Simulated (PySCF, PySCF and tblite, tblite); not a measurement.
# H11OPSi4: a path driven as pyramidal inversion, and NMR exchange, part 2 of 2

PySCF and tblite. Atoms count from 0. Earlier steps stand in the parts before.

## (6) Shieldings, start: PBE0/pcSseg-1 in dichloromethane

What the job is given:

```
{"job": {"kind": "nmr", "xc": "PBE0", "basis": "pcSseg-1", "solvent": "dichloromethane", "pop": false}, "charge": 0, "multiplicity": 1}
Si    -1.668445     1.487522    -1.658897
O     -0.661234     0.429210    -0.961663
Si     0.259860    -0.132361     0.278897
Si     1.827865    -1.433969    -0.877921
Si    -1.229763    -1.034399     1.840789
P      1.165270     1.721108     1.240663
H     -1.290547     2.836785    -1.246781
H     -3.014575     1.140722    -1.206109
H     -1.464471     1.255024    -3.085467
H      2.544733    -0.729997    -1.950816
H      1.216980    -2.617556    -1.491343
H      2.861868    -1.923469     0.043834
H     -2.016804    -2.125818     1.256304
H     -0.495786    -1.613343     2.972759
H     -2.197495    -0.089570     2.411582
H      2.193866     1.856381     0.324533
H      1.961681     0.985761     2.099725
```

What it wrote:

```text
coarse grid: 16032 points
cycle   1  E = -1580.3026574604  dE =  1.571e-01  |g| = 7.677e-01  |ddm| = 3.702e+00
cycle   2  E = -1580.0746876734  dE =  2.280e-01  |g| = 1.326e+00  |ddm| = 1.971e+00
cycle   3  E = -1580.4061440721  dE = -3.315e-01  |g| = 8.128e-02  |ddm| = 1.517e+00
cycle   4  E = -1580.4074262054  dE = -1.282e-03  |g| = 3.475e-02  |ddm| = 1.495e-01
cycle   5  E = -1580.4077694247  dE = -3.432e-04  |g| = 5.755e-03  |ddm| = 5.592e-02
cycle   6  E = -1580.4077772896  dE = -7.865e-06  |g| = 1.270e-03  |ddm| = 9.162e-03
final grid: 129936 points
cycle   7  E = -1580.4493827597  dE = -1.179e-05  |g| = 7.092e-03  |ddm| = 2.260e-02
cycle   8  E = -1580.4493702323  dE =  1.253e-05  |g| = 1.102e-02  |ddm| = 1.382e-02
cycle   9  E = -1580.4493908694  dE = -2.064e-05  |g| = 6.762e-04  |ddm| = 8.895e-03
cycle  10  E = -1580.4493909605  dE = -9.115e-08  |g| = 1.012e-04  |ddm| = 9.278e-04
cycle  11  E = -1580.4493909632  dE = -2.628e-09  |g| = 1.960e-05  |ddm| = 1.888e-04
cycle  12  E = -1580.4493909633  dE = -9.959e-11  |g| = 6.180e-06  |ddm| = 4.131e-05
converged SCF energy = -1580.4493909633

GIAO shielding tensors (ppm)
atom      isotropic    diamagn.    paramagn.     s11        s22        s33       span
  0 Si     391.889     880.890    -489.000    355.223    360.173    460.272    105.049
  1 O      328.968     402.543     -73.575    224.896    366.716    395.291    170.395
  2 Si     332.048     880.427    -548.379    279.258    292.688    424.198    144.940
  3 Si     454.901     880.697    -425.796    427.933    452.166    484.603     56.670
  4 Si     461.426     880.820    -419.394    437.843    461.438    484.996     47.153
  5 P      587.091     969.210    -382.119    518.320    609.848    633.105    114.786
  6 H       26.660      30.106      -3.447     22.627     26.032     31.320      8.692
  7 H       26.717      29.936      -3.218     22.862     25.365     31.924      9.062
  8 H       26.764      29.705      -2.942     22.832     25.077     32.382      9.550
  9 H       27.944      29.842      -1.898     24.917     26.140     32.775      7.858
 10 H       27.957      29.659      -1.702     24.464     25.948     33.458      8.994
 11 H       28.369      29.622      -1.254     25.178     26.368     33.560      8.382
 12 H       28.047      29.727      -1.680     24.773     25.896     33.472      8.698
 13 H       28.463      29.523      -1.060     25.232     26.357     33.800      8.568
 14 H       27.950      29.708      -1.758     24.794     26.201     32.854      8.061
 15 H       29.750      31.689      -1.939     24.694     27.228     37.327     12.634
 16 H       30.568      31.285      -0.717     26.137     27.288     38.279     12.142
```

Wall time 26 s (1 thread of Arm Neoverse V2, shared host); peak memory 0.99 GiB.

In short: HOMO -7.17 eV, LUMO -0.88 eV; dipole 0.50 D.

## (7) Shieldings, saddle of leg 1: PBE0/pcSseg-1 in dichloromethane

What the job is given:

```
{"job": {"kind": "nmr", "xc": "PBE0", "basis": "pcSseg-1", "solvent": "dichloromethane", "pop": false}, "charge": 0, "multiplicity": 1}
Si    -1.632566     1.432629    -1.682180
O     -0.639969     0.328424    -1.027872
Si     0.287683    -0.308355     0.158667
Si     1.794300    -1.581349    -1.097248
Si    -1.132714    -0.956753     1.901342
P      1.419857     1.333420     1.156279
H     -1.199393     2.762527    -1.266290
H     -2.975196     1.123199    -1.191322
H     -1.479711     1.208238    -3.116142
H      2.617032    -0.809909    -2.036949
H      1.086786    -2.590484    -1.896030
H      2.720049    -2.314627    -0.226953
H     -1.809068    -2.213556     1.556087
H     -0.372914    -1.202268     3.130267
H     -2.190231     0.006885     2.232317
H      2.255595     2.359620     0.914144
H      1.250459     1.422360     2.491880
```

What it wrote:

```text
coarse grid: 16032 points
cycle   1  E = -1580.2637455805  dE =  2.493e-01  |g| = 7.714e-01  |ddm| = 3.766e+00
cycle   2  E = -1580.0346264889  dE =  2.291e-01  |g| = 1.332e+00  |ddm| = 2.053e+00
cycle   3  E = -1580.3688326839  dE = -3.342e-01  |g| = 9.378e-02  |ddm| = 1.591e+00
cycle   4  E = -1580.3706246034  dE = -1.792e-03  |g| = 4.034e-02  |ddm| = 1.750e-01
cycle   5  E = -1580.3710851085  dE = -4.605e-04  |g| = 5.909e-03  |ddm| = 6.302e-02
cycle   6  E = -1580.3710932578  dE = -8.149e-06  |g| = 1.579e-03  |ddm| = 1.045e-02
final grid: 129936 points
cycle   7  E = -1580.4125015427  dE = -1.105e-05  |g| = 7.314e-03  |ddm| = 2.039e-02
cycle   8  E = -1580.4124879466  dE =  1.360e-05  |g| = 1.143e-02  |ddm| = 1.512e-02
cycle   9  E = -1580.4125102691  dE = -2.232e-05  |g| = 7.339e-04  |ddm| = 9.807e-03
cycle  10  E = -1580.4125103795  dE = -1.105e-07  |g| = 1.104e-04  |ddm| = 9.506e-04
cycle  11  E = -1580.4125103827  dE = -3.144e-09  |g| = 1.847e-05  |ddm| = 1.825e-04
cycle  12  E = -1580.4125103828  dE = -8.868e-11  |g| = 4.567e-06  |ddm| = 4.116e-05
converged SCF energy = -1580.4125103828

GIAO shielding tensors (ppm)
atom      isotropic    diamagn.    paramagn.     s11        s22        s33       span
  0 Si     396.447     880.649    -484.202    358.840    371.429    459.072    100.232
  1 O      294.648     402.647    -108.000    211.001    299.918    373.023    162.022
  2 Si     359.188     879.113    -519.925    302.997    335.633    438.934    135.937
  3 Si     454.179     879.898    -425.719    435.562    442.979    483.995     48.433
  4 Si     457.558     880.569    -423.010    436.671    452.482    483.521     46.850
  5 P      595.707     972.524    -376.816    495.820    594.517    696.784    200.964
  6 H       26.527      30.133      -3.606     22.709     25.880     30.994      8.285
  7 H       26.730      29.816      -3.086     22.812     25.413     31.965      9.153
  8 H       26.805      29.459      -2.654     22.782     25.254     32.380      9.597
  9 H       27.864      29.316      -1.452     24.914     26.143     32.533      7.619
 10 H       27.954      29.192      -1.238     24.283     25.935     33.643      9.360
 11 H       28.323      28.933      -0.609     25.086     26.350     33.533      8.448
 12 H       28.007      29.128      -1.121     24.584     25.746     33.691      9.107
 13 H       28.397      29.432      -1.035     24.645     26.913     33.635      8.990
 14 H       27.793      29.609      -1.816     24.441     26.249     32.688      8.247
 15 H       28.638      32.013      -3.375     22.940     25.024     37.950     15.010
 16 H       30.490      33.056      -2.567     23.679     27.642     40.148     16.469
```

It took 26 s on 1 thread of Arm Neoverse V2, shared host; peak memory 0.96 GiB.

In short: HOMO -5.99 eV, LUMO -1.06 eV; dipole 0.87 D.

## (8) Kinetics and line shapes

What the job is given:

```
{"job": {"smiles": "[SiH3]O[Si]([SiH3])([SiH3])P", "charge": 0, "mult": 1, "motion": "inversion", "what": "phosphorus", "atoms": [5], "drives": [{"terms": [["t", [16, 2, 15, 5], 0.3333333333333333], ["t", [2, 15, 16, 5], 0.3333333333333333], ["t", [15, 16, 2, 5], 0.3333333333333333]], "neg": true, "n": 8}], "study": "path", "level": {"kind": "nmr", "xc": "PBE0", "basis": "pcSseg-1", "solvent": "dichloromethane"}, "fields": [80, 200, 800], "first": 1, "seed": 571, "kind": "path"}, "charge": 0, "multiplicity": 1}
Si    -1.668445     1.487522    -1.658897
O     -0.661234     0.429210    -0.961663
Si     0.259860    -0.132361     0.278897
Si     1.827865    -1.433969    -0.877921
Si    -1.229763    -1.034399     1.840789
P      1.165270     1.721108     1.240663
H     -1.290547     2.836785    -1.246781
H     -3.014575     1.140722    -1.206109
H     -1.464471     1.255024    -3.085467
H      2.544733    -0.729997    -1.950816
H      1.216980    -2.617556    -1.491343
H      2.861868    -1.923469     0.043834
H     -2.016804    -2.125818     1.256304
H     -0.495786    -1.613343     2.972759
H     -2.197495    -0.089570     2.411582
H      2.193866     1.856381     0.324533
H      1.961681     0.985761     2.099725
```

What it wrote:

```text
stationary points (kcal/mol above the start)
  n  kind          group   xTB      DFT    lowest mode
  0  minimum      C1       0.00     0.00      26.0
  1  saddle       C1      23.65    23.30    -681.1
  2  minimum      C1       0.00     0.00      23.2

GFN2-xTB energies: T/K, barrier G, reaction G (kcal/mol), k forward, k back (1/s)
 150.00    22.95    -0.04   2.29e-21   2.02e-21
 200.00    22.95    -0.05   6.89e-13   6.06e-13
 250.00    22.95    -0.07      9e-08   7.87e-08
 298.15    22.94    -0.08   0.000189   0.000165
 350.00    22.94    -0.10     0.0694     0.0604
 400.00    22.93    -0.11       4.93       4.28
 500.00    22.93    -0.14   1.98e+03   1.72e+03

PBE0/pcSseg-1 + D3(BJ), IEF-PCM dichloromethane energies: T/K, barrier G, reaction G (kcal/mol), k forward, k back (1/s)
 150.00    22.59    -0.04   7.63e-21   6.68e-21
 200.00    22.59    -0.05    1.7e-12   1.48e-12
 250.00    22.59    -0.07   1.85e-07   1.61e-07
 298.15    22.59    -0.08   0.000346     0.0003
 350.00    22.58    -0.10      0.116      0.101
 400.00    22.57    -0.12       7.75        6.7
 500.00    22.57    -0.15   2.85e+03   2.46e+03
```

Barriers by level (kcal/mol; entropies in cal/(mol K)). Zero-point and thermal terms come from xTB in every row. ΔG‡ leaves symmetry out; the rate counts equivalent paths (a factor of 2); effective ΔG‡, where given, is the barrier that would give that rate by Eyring's equation alone:

```tsv
level	ΔE‡	with zero-point	ΔH‡	ΔS‡	ΔG‡ (298 K)	ΔE of reaction	k at 298 K (1/s)	effective ΔG‡
GFN2-xTB	23.65	22.89	22.92	-0.1	22.94	0.00	0.00019	22.53
PBE0/pcSseg-1 + D3(BJ), IEF-PCM dichloromethane	23.30	22.53	22.56	-0.1	22.59	0.00	0.00035	22.17
```

Sites that the driver pairs across this motion, and where their lines would merge (no couplings; faster rotations or exchange between molecules can average them sooner):

```tsv
nucleus	sites: shielding (ppm)	proton frequency (MHz)	spread (Hz)	coalescence (K)	lines at 298 K
29Si	Si3: 454.9; Si4: 461.4	80	104	452	2
29Si	Si3: 454.9; Si4: 461.4	200	260	468	2
29Si	Si3: 454.9; Si4: 461.4	800	1038	496	2
1H	H9, H10, H11: 28.09; H12, H13, H14: 28.15	80	5	404	2
1H	H9, H10, H11: 28.09; H12, H13, H14: 28.15	200	13	418	2
1H	H9, H10, H11: 28.09; H12, H13, H14: 28.15	800	51	440	2
```

## (9) Results

What follows sums up all 2 parts.

```
                                                 quantity                               value
barrier (PBE0/pcSseg-1 + D3(BJ), IEF-PCM dichloromethane)  ΔE‡ 23.3, ΔG‡(298 K) 22.6 kcal/mol
                                       barrier (GFN2-xTB)                   ΔE‡ 23.6 kcal/mol
                                            rate at 298 K                         0.00035 s⁻¹
                                          end of the path   the start, renumbered or mirrored
                                  coalescence of 29Si Si3                    496 K at 800 MHz
                  stages that failed or stayed incomplete                                   1
```

**Reading.** The barrier is 23.3 kcal/mol at the DFT level (xTB: 23.6); with thermal terms and the count of paths the DFT value gives a rate of 0.00035 s⁻¹ at 298 K. An error of 1.4 kcal/mol changes that rate tenfold. The 29Si lines of Si3 and its partners, 1038 Hz apart at 800 MHz, merge at 496 K, so by this path alone the exchange at 298 K is slow for them; other paths were not followed.
